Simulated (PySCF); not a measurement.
# AcFO (Ac(O)(F)): the cost of one run

Program: PySCF 2.14.0. Level of theory: PBE0, Ac Stuttgart RSC 1997 with ECP60, O def2-SVP, F def2-SVP; scalar-relativistic core potentials, no spin–orbit coupling. These are calculated values, not measurements.

1 further run of the same task is left out (for a known fault of the program).

### Step 1. Starting geometry

3 atoms, charge 0, spin multiplicity 1.

Bond lengths: Ac1–O2 1.931 Å, Ac1–F3 2.227 Å. Angles: O2–Ac1–F3 131.8°.

As a file:

```xyz
3
charge 0, multiplicity 1
Ac    0.0000    0.0000    0.0000
O     1.7629    0.0000    0.7890
F    -2.0331    0.0000    0.9099
```

Formal oxidation states: Ac +3.

### Step 2. SCF at the start, singlet

Contents of run.py (the lines that set the calculation):

```python
mol = gto.M(atom='''
Ac     0.00000     0.00000     0.00000
O      1.76290     0.00000     0.78900
F     -2.03310     0.00000     0.90990''',
    basis={'Ac': 'Stuttgart RSC 1997', 'O': 'def2-SVP', 'F': 'def2-SVP'},
    ecp={'Ac': 'Stuttgart RSC 1997'},
    charge=0, spin=0)
mf = dft.RKS(mol, xc='PBE0')
mf.grids.atom_grid = (50, 194)  # f atoms: unpruned, at least (60, 302)
mf = mf.density_fit()  # fitting sets: Ac AutoAux, O def2-universal-JKFIT, F def2-universal-JKFIT
mf.conv_tol = 1e-08; mf.max_cycle = 55
mf.kernel(dm0)  # dm0: free metal ions and neutral atoms
```

Launch:

```
OMP_NUM_THREADS=2 python run.py
```

What time and memory should one allow on 2 threads of Arm Neoverse V1, shared host?

About 11 s, with a peak of 0.45 GiB.
